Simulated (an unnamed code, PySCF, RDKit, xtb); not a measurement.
**Solving C2H3BF−, step by step**

Given the formula C2H3BF− (charge -1) and nothing else, which arrangement of the atoms is the most stable in the gas at 298.15 K, and what are its properties?

The funnel: GFN2-xTB relaxations, single points with a density functional, relaxations at r2SCAN-D4/def2-SVPD, harmonic vibrations, and a last energy at a higher level. All values are calculated.

4 further runs of the same task are left out: 4 set aside as unsound or not needed.

**1. Possible bonding patterns**

A program enumerates the bonding patterns with one Lewis structure each (two rings at most, one unusual centre or charged pair), with their diastereomers. O–O, O–halogen and N–halogen bonds and N–N–N chains are not drawn. That gives 38 candidates.

c063 B/C=[C-]/F; c097 [CH-]=CBF; c118 [BH-]#CCF; c133 [CH2+]/[BH-]=[C-]/F; c141 [C]=C[BH2-]F; c176 B/C=[C-]\F; c195 [C]=[B-](C)F (triplet); c244 [BH3-]C#CF; c252 B=C([CH2-])F; c279 F[C@@H]1[BH-]=C1; c327 F[BH-]1[C]C1 (triplet); c349 [C]=C[BH2-]F (triplet); c385 [CH2-]/C=B/F; c399 C=[B-]=CF; c407 C#C[BH2-]F; c411 FC1=C[BH2-]1; c499 F[BH-]1[C]C1; c519 [BH3-]C(=[C])F (triplet); c539 [C]=[BH-]CF (triplet); c542 F[B-]1=CC1; c549 C=C=[BH-]F; c584 F[C@@H]1[BH2-][C]1; c597 [CH+]=[BH-][CH-]F; c657 C[B-]#CF; c665 CC#[B-]F; c696 F[BH-]1C=C1; c708 [CH2+]/[BH-]=[C-]\F; c710 C#[B-]CF; c734 [BH2-]=C=CF; c752 BC(=[CH-])F; c758 FC1=[BH-]C1; c861 [BH3-]C(=[C])F; c869 [CH-]=[B-]([CH2+])F; c889 [CH2-]/C=B\F; c935 B=C[CH-]F; c973 [C]=[B-](C)F; c976 [C]=[BH-]CF; c980 F[C@@H]1[BH2-][C]1 (triplet).

Candidates are built by distance geometry, with a force field where one applies, in up to four conformers (letters a to d). 16 starts with atoms placed at random are added, to find patterns that the rules miss.

**2. Search with GFN2-xTB**

All 58 starts are relaxed the same way. One of them, c133a (enumerated, embedded by distance geometry and UFF), in full:

start.xyz

```xyz
7
c133a
C     -1.696716     0.160814    -0.481849
C      0.414317     0.495350    -2.023407
B     -0.888269     0.972149    -1.526991
F      1.074259     1.196607    -2.911569
H     -1.330295    -0.711783    -0.085576
H     -2.675252     0.576531    -0.176629
H     -1.314221     1.972591    -2.002261
```

Run with:

```bash
xtb start.xyz --gfn 2 --opt --chrg -1
```

Standard output (excerpt; [...] marks lines left out):

```text
* xtb version 6.7.1
[...]
          :  # basis functions                  19          :
[...]
          :  # electrons                        22          :
[...]
          :  Hamiltonian                  GFN2-xTB          :
[...]
          :  net charge                         -1          :
          :  unpaired electrons                  0          :
[...]
   *** convergence criteria satisfied after 16 iterations ***
[...]
   *** GEOMETRY OPTIMIZATION CONVERGED AFTER 9 ITERATIONS ***
[...]
   *** convergence criteria satisfied after 3 iterations ***
[...]
         ::                     SUMMARY                     ::
         :::::::::::::::::::::::::::::::::::::::::::::::::::::
         :: total energy             -11.795603334443 Eh    ::
         :: gradient norm              0.000618778167 Eh/a0 ::
         :: HOMO-LUMO gap              0.796481351917 eV    ::
         ::.................................................::
         :: SCC energy               -11.882148556807 Eh    ::
         :: -> isotropic ES            0.156736108930 Eh    ::
         :: -> anisotropic ES          0.009725914053 Eh    ::
         :: -> anisotropic XC          0.004102125380 Eh    ::
         :: -> dispersion             -0.003543692473 Eh    ::
         :: repulsion energy           0.086545222364 Eh    ::
         :: add. restraining           0.000000000000 Eh    ::
         :: total charge              -1.000000000000 e     ::
         :::::::::::::::::::::::::::::::::::::::::::::::::::::
[...]
        11        2.0000           -0.0965218              -2.6265 (HOMO)
        12        0.0000           -0.0672517              -1.8300 (LUMO)
[...]
     #   Z          covCN         q      C6AA      α(0)
     1   6 C        2.757    -0.204    33.387     9.462
     2   6 C        1.681    -0.204    37.542     9.930
     3   5 B        2.728     0.148    19.144     7.330
     4   9 F        0.778    -0.341    12.802     4.226
     5   1 H        0.925    -0.069     4.579     3.346
     6   1 H        0.924    -0.088     5.150     3.549
     7   1 H        0.921    -0.242    14.643     5.985
[...]
     #   Z sym  total        # sym  WBO       # sym  WBO       # sym  WBO
 ---------------------------------------------------------------------------
     1   6 C    3.909 --     3 B    1.553     5 H    0.984     6 H    0.980
                             2 C    0.344
     2   6 C    2.453 --     3 B    1.131     4 F    0.956     1 C    0.344
     3   5 B    3.615 --     1 C    1.553     2 C    1.131     7 H    0.917
     4   9 F    1.015 --     2 C    0.956
     5   1 H    0.995 --     1 C    0.984
     6   1 H    0.992 --     1 C    0.980
     7   1 H    0.941 --     3 B    0.917
 ---------------------------------------------------------------------------
[...]
molecular dipole:
                 x           y           z       tot (Debye)
 q only:        0.741      -1.649       3.363
   full:        0.448      -1.377       3.363       9.307
molecular quadrupole (traceless):
[...]
          | TOTAL ENERGY              -11.795603334443 Eh   |
          | GRADIENT NORM               0.000618778167 Eh/α |
          | HOMO-LUMO GAP               0.796481351917 eV   |
           -------------------------------------------------
[...]
```

**3. The minima found**

55 of the 58 relaxations converged; 19 ended on a minimum already found. 36 distinct structures remain, the lowest 22 here:

| label | start | SMILES after | spin | energy (kcal/mol) | note |
| --- | --- | --- | --- | --- | --- |
| c964 | random and drawn | C#C[BH2-]F | singlet | 0.0 |  |
| c499a | drawn | C=C=[BH-]F | singlet | 16.0 | bonds changed |
| c696a | drawn | F[BH-]1C=C1 | singlet | 23.2 |  |
| c952 | random and drawn | [BH3-]C#CF | singlet | 31.2 |  |
| c763 | random and drawn | [BH2-]=C=CF | singlet | 34.4 |  |
| c141a | drawn | [C]=C[BH2-]F | singlet | 38.5 |  |
| c999 | random and drawn | F[B-]1=CC1 | singlet | 39.6 |  |
| c097a | drawn and random | [CH-]=CBF | singlet | 40.3 |  |
| c097b | drawn | [CH-]=CBF | singlet | 42.6 |  |
| c586 | random | [CH-]=CBF | singlet | 43.4 |  |
| c411a | drawn | FC1=C[BH2-]1 | singlet | 47.3 |  |
| c279a | drawn and random | [BH]1[CH][CH]1.[F] ‡ | singlet | 49.3 | fell apart |
| c063a | drawn | B/C=[C-]/F | singlet | 54.2 |  |
| c176a | drawn | B/C=[C-]\F | singlet | 56.3 |  |
| c118a | drawn | B=C=C.[F-] | singlet | 56.4 | fell apart |
| c252a | drawn | FC1=[BH-]C1 | singlet | 59.2 | bonds changed |
| c385a | drawn and random | [CH2-]/C=B/F | singlet | 62.1 |  |
| c752a | drawn | BC(=[CH-])F | singlet | 64.2 |  |
| c861a | drawn | [BH3][C]([C])[F] ‡ | singlet | 64.7 |  |
| c657a | drawn | C[B-]#CF | singlet | 70.1 |  |
| c710a | drawn and random | C#[B-]CF | singlet | 74.6 |  |
| c869a | drawn | [CH-]=[B-]([CH2+])F | singlet | 85.3 |  |

‡ marks the bonded skeleton alone, with all bonds drawn single: no Lewis structure was assigned that passes a check against the bond lengths.

GFN2-xTB has no spin polarisation, so it can't rank spin states and is rough for open shells.

**4. Second filter: single points**

A choice of the minima (the low ones first, few conformers of a pattern, up to a cap) and the lowest that fell apart get a single point at r2SCAN-D4/def2-SVPD on the tight-binding geometry, and one at HF/STO-3G for comparison. The lowest singlets are also tried as triplets at the same geometry (label ending in t). The first, c964:

input.yaml

```yaml
crystal:
  periodic: [false, false, false]
  atoms:
    - symbol: C
      position_ang: [-0.565959, 0.059789, 0.496770]
    - symbol: C
      position_ang: [-1.335309, 0.299583, 1.390543]
    - symbol: B
      position_ang: [0.448666, -0.236526, -0.679325]
    - symbol: F
      position_ang: [0.526784, -1.669961, -0.911602]
    - symbol: H
      position_ang: [-2.012459, 0.512016, 2.177349]
    - symbol: H
      position_ang: [0.057429, 0.292909, -1.714089]
    - symbol: H
      position_ang: [1.569667, 0.158390, -0.375256]
basis:
  gaussian: {orbitals: def2-SVPD}
total_charge: -1
hamiltonian: {xc: {name: r2SCAN}, dispersion: d4}
scf: {lower_state_search: "off"}
```

Run with:

```bash
dft run input.yaml --threads 2 --pin off --max-ram 4350MiB --events-out events.jsonl --progress --plain --runs-dir runs
```

Standard output (excerpt; [...] marks lines left out):

```text
Warning: RAYON_NUM_THREADS=2 ignored (pool sized by the plan → 2); use --threads N
Functional definition: r2SCAN
  name "r2SCAN"
[...]
874 factors; their error is unknown
[...]
mean field -5509.67328956 eV, -202.4767588006 hartree, gradient 4.9e-6 eV, S^2 0.000000; 0 other end points of the search recorded, 0 dependent functions left out
reference -5509.67330187 eV, -202.4767592530 hartree; 15, 15 occupied and 92, 92 virtual orbitals, 874 factors
Total energy: -5509.70098568 eV, -202.4777766144 hartree
Checks for a lower state left out: stability, starts, cluster_reference, orbital_swaps, neighbouring_geometries, increment
```

Run time: 3.9 s. Hardware: 2 threads of AMD EPYC (Zen 3), shared host.

Relative energies in kcal/mol, each column from its lowest structure that stays in one piece:

| label | SMILES | spin | GFN2-xTB | HF/STO-3G | r2SCAN-D4/def2-SVPD |
| --- | --- | --- | --- | --- | --- |
| c964 | C#C[BH2-]F | singlet | 0.0 | 0.0 | 0.0 |
| c499a | C=C=[BH-]F | singlet | 16.0 | 22.1 | 1.8 |
| c696a | F[BH-]1C=C1 | singlet | 23.2 | 24.4 | 6.7 |
| c279a | [BH]1[CH][CH]1.[F] ‡ | singlet | 49.3 | 84.5 | 39.6 |
| c952 | [BH3-]C#CF | singlet | 31.2 | 24.4 | 54.4 |
| c499at | C=C=[BH-]F | triplet | – | – | 63.7 |
| c696at | F[BH-]1C=C1 | triplet | – | – | 102.1 |
| c964t | C#C[BH2-]F | triplet | – | – | 119.9 |

‡ marks the bonded skeleton alone, with all bonds drawn single: no Lewis structure was assigned that passes a check against the bond lengths.

**5. Third filter: density-functional geometries**

3 candidates are relaxed at r2SCAN-D4/def2-SVPD (chosen among the lowest in one piece). The first, c964:

input.yaml

```yaml
crystal:
  periodic: [false, false, false]
  atoms:
    - {symbol: C, position_ang: [-0.565959, 0.059789, 0.496770]}
    - {symbol: C, position_ang: [-1.335309, 0.299583, 1.390543]}
    - {symbol: B, position_ang: [0.448666, -0.236526, -0.679325]}
    - {symbol: F, position_ang: [0.526784, -1.669961, -0.911602]}
    - {symbol: H, position_ang: [-2.012459, 0.512016, 2.177349]}
    - {symbol: H, position_ang: [0.057429, 0.292909, -1.714089]}
    - {symbol: H, position_ang: [1.569667, 0.158390, -0.375256]}
basis:
  gaussian: {orbitals: def2-SVPD}
total_charge: -1
hamiltonian: {xc: r2scan, dispersion: d4}
scf: {lower_state_search: off}
relax: {f_tol: 0.003}
```

Run with:

```bash
dft run input.yaml --threads 2 --pin off --max-ram 4350MiB --events-out events.jsonl --progress --plain --runs-dir runs
```

Standard output (excerpt; [...] marks lines left out):

```text
Warning: RAYON_NUM_THREADS=2 ignored (pool sized by the plan → 2); use --threads N
[...]
Functional definition: r2SCAN
  name "r2SCAN"
[...]
874 factors; their error is unknown
[...]
mean field -5509.67328954 eV, -202.4767587999 hartree, gradient 9.3e-7 eV, S^2 0.000000; 0 other end points of the search recorded, 0 dependent functions left out
[...]
reference -5509.67330185 eV, -202.4767592523 hartree; 15, 15 occupied and 92, 92 virtual orbitals, 874 factors
relax step   1: F+E_penalty+E_count = -5509.70097335 eV  Δ(F+E_penalty+E_count) = +0.000e0 eV  max|allowed force component| = 1.774e0 eV/Å  Δτ_max = 0.0000 Å  (15 SCF iters, accepted)
[...]
relax step   5: F+E_penalty+E_count = -5509.75858122 eV  Δ(F+E_penalty+E_count) = -5.478e-5 eV  max|allowed force component| = 5.503e-3 eV/Å  Δτ_max = 0.0036 Å  (22 SCF iters, accepted)
[...]
relax step   6: F+E_penalty+E_count = -5509.75858539 eV  Δ(F+E_penalty+E_count) = -4.168e-6 eV  max|allowed force component| = 3.606e-4 eV/Å  Δτ_max = 0.0010 Å  (13 SCF iters, accepted)
Total energy: -5509.75859773 eV, -202.4798938182 hartree
Atom 0 at    -0.566189     0.046427     0.496058 Å, force    -0.000199    -0.000113     0.000209 eV/Å
Atom 1 at    -1.348928     0.309425     1.406925 Å, force     0.000325     0.000013    -0.000361 eV/Å
Atom 2 at     0.455395    -0.263086    -0.689348 Å, force     0.000167     0.000015    -0.000226 eV/Å
Atom 3 at     0.541301    -1.701606    -0.931194 Å, force    -0.000075     0.000039     0.000131 eV/Å
Atom 4 at    -2.033605     0.531120     2.202846 Å, force    -0.000156     0.000001     0.000169 eV/Å
Atom 5 at     0.062511     0.314468    -1.721251 Å, force     0.000035     0.000036     0.000112 eV/Å
Atom 6 at     1.578335     0.179452    -0.379645 Å, force    -0.000097     0.000008    -0.000033 eV/Å
Dipole moment:    -0.360673    -0.000935     0.407425 e Å
Checks for a lower state left out: stability, starts, cluster_reference, orbital_swaps, neighbouring_geometries, increment
```

Wall time 37 s (2 threads of AMD EPYC (Zen 3), shared host).

Energy change by step (eV): 0.0000, -0.0563, -0.0575, -0.0576, -0.0576, -0.0576.

After the run. Bond lengths: C1–C2 1.229 Å, C1–B3 1.595 Å, B3–F4 1.461 Å, C2–H5 1.073 Å, B3–H6 1.246 Å, B3–H7 1.246 Å. Angles: C2–C1–B3 178.8°, C1–B3–F4 110.6°, C1–C2–H5 179.6°, C1–B3–H6 108.9°, C1–B3–H7 108.9°, F4–B3–H6 109.7°, F4–B3–H7 109.7°, H6–B3–H7 109.0°.

**6. Ranking at r2SCAN-D4/def2-SVPD**

| label | spin | r2SCAN-D4/def2-SVPD (kcal/mol) | r2SCAN-D4/def2-SVPD, relaxed (kcal/mol) | time |
| --- | --- | --- | --- | --- |
| c964 | singlet | 0.0 | 0.0 | 37 s |
| c499a | singlet | 1.8 | 2.3 | 49 s |
| c696a | singlet | 6.7 | 7.5 | 31 s |

c964: Bond lengths: C1–C2 1.229 Å, C1–B3 1.595 Å, B3–F4 1.461 Å, C2–H5 1.073 Å, B3–H6 1.246 Å, B3–H7 1.246 Å. Angles: C2–C1–B3 178.8°, C1–B3–F4 110.6°, C1–C2–H5 179.6°, C1–B3–H6 108.9°, C1–B3–H7 108.9°, F4–B3–H6 109.7°, F4–B3–H7 109.7°, H6–B3–H7 109.0°.

c499a: Bond lengths: C1–C2 1.326 Å, C1–B3 1.436 Å, B3–F4 1.420 Å, B3–H5 1.227 Å, C2–H6 1.112 Å, C2–H7 1.112 Å. Angles: C2–C1–B3 177.9°, C1–B3–F4 123.5°, C1–C2–H6 123.7°, C1–C2–H7 123.7°, C1–B3–H5 123.4°, F4–B3–H5 113.1°, H6–C2–H7 112.7°.

c696a: Bond lengths: C1–C2 1.335 Å, C1–B3 1.584 Å, C2–B3 1.584 Å, B3–F4 1.463 Å, B3–H5 1.239 Å, C1–H6 1.103 Å, C2–H7 1.103 Å. Some angles: C1–C2–B3 65.1°, C2–C1–B3 65.1°, C1–B3–C2 49.8°, C1–B3–F4 119.1°, C2–B3–F4 119.1°, C1–C2–H7 135.5°, B3–C2–H7 159.2°, C2–C1–H6 135.5°, B3–C1–H6 159.2°, C1–B3–H5 124.5°.

**7. Are they minima? Harmonic frequencies**

The lowest few in one piece go on as finalists. Harmonic vibrations at r2SCAN-D4/def2-SVPD test each finalist and give the zero-point energy and the thermal terms. The first, c964:

input.yaml

```yaml
crystal:
  periodic: [false, false, false]
  atoms:
    - {symbol: C, position_ang: [-0.566189, 0.046427, 0.496058]}
    - {symbol: C, position_ang: [-1.348928, 0.309425, 1.406925]}
    - {symbol: B, position_ang: [0.455395, -0.263086, -0.689348]}
    - {symbol: F, position_ang: [0.541301, -1.701606, -0.931194]}
    - {symbol: H, position_ang: [-2.033605, 0.531120, 2.202846]}
    - {symbol: H, position_ang: [0.062511, 0.314468, -1.721251]}
    - {symbol: H, position_ang: [1.578335, 0.179452, -0.379645]}
basis:
  gaussian: {orbitals: def2-SVPD}
total_charge: -1
hamiltonian: {xc: {name: r2SCAN}, dispersion: d4}
scf: {lower_state_search: off}
phonons: {}
```

Run with:

```bash
dft run input.yaml --threads 2 --pin off --max-ram 4350MiB --events-out events.jsonl --progress --plain --runs-dir runs
```

Standard output (excerpt; [...] marks lines left out):

```text
Warning: RAYON_NUM_THREADS=2 ignored (pool sized by the plan → 2); use --threads N
Functional definition: r2SCAN
  name "r2SCAN"
[...]
874 factors; their error is unknown
[...]
mean field -5509.73098580 eV, -202.4788790983 hartree, gradient 5.1e-7 eV, S^2 0.000000; 0 other end points of the search recorded, 0 dependent functions left out
[...]
reference -5509.73099815 eV, -202.4788795520 hartree; 15, 15 occupied and 92, 92 virtual orbitals, 874 factors
[...]
874 factors; their error is unknown
mean field -5509.73082606 eV, -202.4788732281 hartree, gradient 1.1e-6 eV, S^2 0.000000; 0 other end points of the search recorded, 0 dependent functions left out
[...]
reference -5509.73083841 eV, -202.4788736817 hartree; 15, 15 occupied and 92, 92 virtual orbitals, 874 factors
[...]
874 factors; their error is unknown
[...]
Total energy: -5509.75859585 eV, -202.4798937491 hartree
Atom 0 at    -0.566189     0.046427     0.496058 Å, force    -0.000129    -0.000152     0.000121 eV/Å
Atom 1 at    -1.348928     0.309425     1.406925 Å, force     0.000241     0.000048    -0.000260 eV/Å
Atom 2 at     0.455395    -0.263086    -0.689348 Å, force     0.000166     0.000009    -0.000230 eV/Å
Atom 3 at     0.541301    -1.701606    -0.931194 Å, force    -0.000079     0.000054     0.000137 eV/Å
Atom 4 at    -2.033605     0.531120     2.202846 Å, force    -0.000144    -0.000004     0.000155 eV/Å
Atom 5 at     0.062511     0.314468    -1.721251 Å, force     0.000034     0.000036     0.000110 eV/Å
Atom 6 at     1.578335     0.179452    -0.379645 Å, force    -0.000089     0.000009    -0.000033 eV/Å
Dipole moment:    -0.360674    -0.000935     0.407425 e Å
Vibrations: 187.97 296.42 483.05 500.61 594.98 755.62 846.27 870.82 976.42 1135.78 1152.27 2083.84 2275.35 2284.04 3443.54 cm⁻¹, zero-point energy 1.108850 eV
Checks for a lower state left out: stability, starts, cluster_reference, orbital_swaps, neighbouring_geometries, increment
```

Wall time 2.9 min (2 threads of AMD EPYC (Zen 3), shared host).

**8. Thermal terms of the finalists**

At 298.15 K and 1 atm, ideal gas, rigid rotor and harmonic oscillator:

| label | SMILES | spin | point group | lowest mode (cm⁻¹) | zero-point (kcal/mol) | G − E (kcal/mol) |
| --- | --- | --- | --- | --- | --- | --- |
| c964 | C#C[BH2-]F | singlet | Cs | 188 | 25.6 | 8.8 |
| c499a | C=C=[BH-]F | singlet | Cs | 199 | 26.8 | 10.0 |
| c696a | F[BH-]1C=C1 | singlet | Cs | 365 | 26.6 | 10.2 |

**9. Last filter: a higher level**

Each finalist gets a single point at CCSD(T)/def2-SVPD + MP2/def2-TZVPPD - MP2/def2-SVPD.

c964, CCSD(T)/def2-SVPD:

input.yaml

```yaml
basis:
  gaussian:
    orbitals: def2-SVPD
crystal:
  periodic: [false, false, false]
  atoms:
    - symbol: C
      position_ang: [-0.566189, 0.046427, 0.496058]
    - symbol: C
      position_ang: [-1.348928, 0.309425, 1.406925]
    - symbol: B
      position_ang: [0.455395, -0.263086, -0.689348]
    - symbol: F
      position_ang: [0.541301, -1.701606, -0.931194]
    - symbol: H
      position_ang: [-2.033605, 0.531120, 2.202846]
    - symbol: H
      position_ang: [0.062511, 0.314468, -1.721251]
    - symbol: H
      position_ang: [1.578335, 0.179452, -0.379645]
total_charge: -1
correlation:
  method: ccsd_t
  frozen_orbitals: {H: 0, C: 1, F: 1, B: 1}
```

Run with:

```bash
dft run input.yaml --threads 2 --pin off --max-ram 4350MiB --events-out events.jsonl --progress --plain --runs-dir runs
```

Standard output (excerpt; [...] marks lines left out):

```text
Warning: RAYON_NUM_THREADS=2 ignored (pool sized by the plan → 2); use --threads N
Functional definition: HF
  name "HF"
[...]
1065 factors; integrals over basis functions are off by at most 8.6e-4 eV
[...]
mean field -5482.01919014 eV, -201.4604893917 hartree, gradient 2.0e-6 eV, S^2 0.000000; 0 other end points of the search recorded, 0 dependent functions left out
4 core orbitals not correlated: weight in the atoms' cores, before any rotation towards them, 1.000 or more for the frozen orbitals, at most 0.000 for the correlated occupied ones
reference -5482.01919014 eV, -201.4604893917 hartree; 11, 11 occupied and 92, 92 virtual orbitals, 1065 factors
second order -15.62562406 eV of doubles, -0.00000000 eV of singles
cycle   1  -15.75433046 eV  change   -1.3e-1 eV  update   1.1e-1
[...]
cycle  10  -16.32811273 eV  change   -1.3e-5 eV  update   9.5e-6
perturbative correction -0.60291506 eV, -0.0221567200 hartree
Total energy: -5498.95021794 eV, -202.0826931868 hartree
```

Run time: 18 s. Hardware: 2 threads of AMD EPYC (Zen 3), shared host; peak memory 0.51 GiB.

**10. c964 at MP2/def2-TZVPPD**

input.yaml

```yaml
crystal:
  periodic: [false, false, false]
  atoms:
    - {symbol: C, position_ang: [-0.566189, 0.046427, 0.496058]}
    - {symbol: C, position_ang: [-1.348928, 0.309425, 1.406925]}
    - {symbol: B, position_ang: [0.455395, -0.263086, -0.689348]}
    - {symbol: F, position_ang: [0.541301, -1.701606, -0.931194]}
    - {symbol: H, position_ang: [-2.033605, 0.531120, 2.202846]}
    - {symbol: H, position_ang: [0.062511, 0.314468, -1.721251]}
    - {symbol: H, position_ang: [1.578335, 0.179452, -0.379645]}
basis:
  gaussian:
    orbitals: def2-TZVPPD.json
total_charge: -1
correlation:
  method: mp2
  frozen_orbitals: {H: 0, C: 1, F: 1, B: 1}
```

The basis set def2-TZVPPD is read from a file made from the Basis Set Exchange's data (not shown).

Run with:

```bash
dft run input.yaml --threads 2 --pin off --max-ram 4350MiB --events-out events.jsonl --progress --plain --runs-dir runs
```

Standard output:

```text
Warning: RAYON_NUM_THREADS=2 ignored (pool sized by the plan → 2); use --threads N
Functional definition: HF
  name "HF"
  exchange = exact_x
  correlation = 0
1203 factors; integrals over basis functions are off by at most 1.3e-3 eV
mean field evaluation 1: about -5486.7442 eV, gradient 2.1e1 eV
mean field evaluation 2: about -5486.7463 eV, gradient 2.1e1 eV
mean field evaluation 4: about -5488.2993 eV, gradient 3.0e0 eV
mean field evaluation 8: about -5488.3215 eV, gradient 2.5e-4 eV
mean field -5488.32152391 eV, -201.6920958857 hartree, gradient 2.8e-6 eV, S^2 0.000000; 0 other end points of the search recorded, 0 dependent functions left out
4 core orbitals not correlated: weight in the atoms' cores, before any rotation towards them, 1.000 or more for the frozen orbitals, at most 0.000 for the correlated occupied ones
reference -5488.32152391 eV, -201.6920958857 hartree; 11, 11 occupied and 187, 187 virtual orbitals, 1203 factors
second order -18.83592466 eV of doubles, -0.00000000 eV of singles
Total energy: -5507.15744856 eV, -202.3843033494 hartree
```

It took 10 s on 2 threads of AMD EPYC (Zen 3), shared host.

(Part 1 of 2 ends here.)
